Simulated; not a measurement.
# CH7Al2NSi: the cost of one run

Computed with an electronic-structure code through its Python package. The levels of theory stand in the script.

## (1) The structure

Bond lengths: N1–Al2 1.852 Å, Al2–C3 1.965 Å, Al2–Al4 2.562 Å, C3–Al4 2.027 Å, Al4–Si5 2.337 Å, N1–H6 1.068 Å, N1–H7 1.074 Å, C3–H8 1.159 Å, C3–H9 1.067 Å, Si5–H10 1.465 Å, Si5–H11 1.448 Å, Si5–H12 1.484 Å. Angles (14 of 21 angles, heavy atoms first): N1–Al2–C3 152.7°, N1–Al2–Al4 156.2°, C3–Al2–Al4 51.1°, Al2–C3–Al4 79.8°, Al2–Al4–C3 49.0°, Al2–Al4–Si5 153.8°, C3–Al4–Si5 153.5°, Al2–N1–H6 110.7°, Al2–N1–H7 107.7°, Al2–C3–H8 113.7°, Al2–C3–H9 115.8°, Al4–C3–H8 109.3°, Al4–C3–H9 119.0°, Al4–Si5–H10 107.4°.

The script holds or builds the structure itself.

## (2) The code

Input file run_methods.py:

```python
"""One geometry of CH7Al2NSi, method by method."""

from pathlib import Path

import dft as az
import numpy as np


def main() -> None:
    geometry = (
        az.Crystal.molecule()
        .atom("N", (-2.2213, 1.9697, 1.8133))
        .atom("Al", (-1.0874, 0.6322, 1.2181))
        .atom("C", (-0.2872, -1.1587, 1.3364))
        .atom("Al", (0.6618, -0.4514, -0.3086))
        .atom("Si", (1.8259, -0.6971, -2.3196))
        .atom("H", (-1.6894, 2.8874, 1.9394))
        .atom("H", (-2.8895, 2.2137, 1.0092))
        .atom("H", (0.4763, -1.2719, 2.2008))
        .atom("H", (-0.9635, -1.9776, 1.231))
        .atom("H", (2.1852, 0.6441, -2.7858))
        .atom("H", (0.9991, -1.3933, -3.2824))
        .atom("H", (3.0668, -1.4522, -2.0178))
    )

    base = geometry.calculation().basis(gaussian="def2-SVP")

    print("functional    E (Ha)        dipole (D)   HOMO (eV)  LUMO (eV)")
    for name in ["pbe0", "hf", "r2scan", "cam_b3lyp", "hse06"]:
        report = base.functional(name).forces().orbitals().run(threads=1, pin="off", runs_dir="runs").report
        lines = Path(report["orbitals_path"]).read_text().splitlines()
        field_of = lambda key: [line.split("=")[1].strip() for line in lines if line.startswith(key)]
        orbitals = [(27.211386 * float(e), s, float(n)) for e, s, n in zip(field_of("Ene="), field_of("Spin="), field_of("Occup="))]
        homo = max(e for e, _, n in orbitals if n > 0.5)
        lumo = min(e for e, _, n in orbitals if n < 0.5)
        dipole = 4.803205 * np.linalg.norm(report["charge_distribution"]["dipole_moment_e_ang"])
        print(f"{name:10s} {report['free_energy_ev'] / 27.211386246:14.6f} {dipole:9.3f} {homo:11.3f} {lumo:10.3f}")


if __name__ == "__main__":
    main()
```

## (3) What the engine is handed

The engine receives this input (first run):

```yaml
crystal:
  periodic: [false, false, false]
  atoms:
    - { symbol: "N", position_ang: [-2.2213, 1.9697, 1.8133] }
    - { symbol: Al, position_ang: [-1.0874, 0.6322, 1.2181] }
    - { symbol: C, position_ang: [-0.2872, -1.1587, 1.3364] }
    - { symbol: Al, position_ang: [0.6618, -0.4514, -0.3086] }
    - { symbol: Si, position_ang: [1.8259, -0.6971, -2.3196] }
    - { symbol: H, position_ang: [-1.6894, 2.8874, 1.9394] }
    - { symbol: H, position_ang: [-2.8895, 2.2137, 1.0092] }
    - { symbol: H, position_ang: [0.4763, -1.2719, 2.2008] }
    - { symbol: H, position_ang: [-0.9635, -1.9776, 1.231] }
    - { symbol: H, position_ang: [2.1852, 0.6441, -2.7858] }
    - { symbol: H, position_ang: [0.9991, -1.3933, -3.2824] }
    - { symbol: H, position_ang: [3.0668, -1.4522, -2.0178] }
basis:
  gaussian:
    orbitals: def2-SVP
hamiltonian:
  xc: pbe0
output:
  orbitals: {}
  forces: true
```

## (4) The run

Command:

```sh
python run_methods.py
```

Q: Estimate wall time and peak memory on 1 thread of Arm Neoverse V2, shared host.

About 30 s, with a peak of 0.38 GiB.
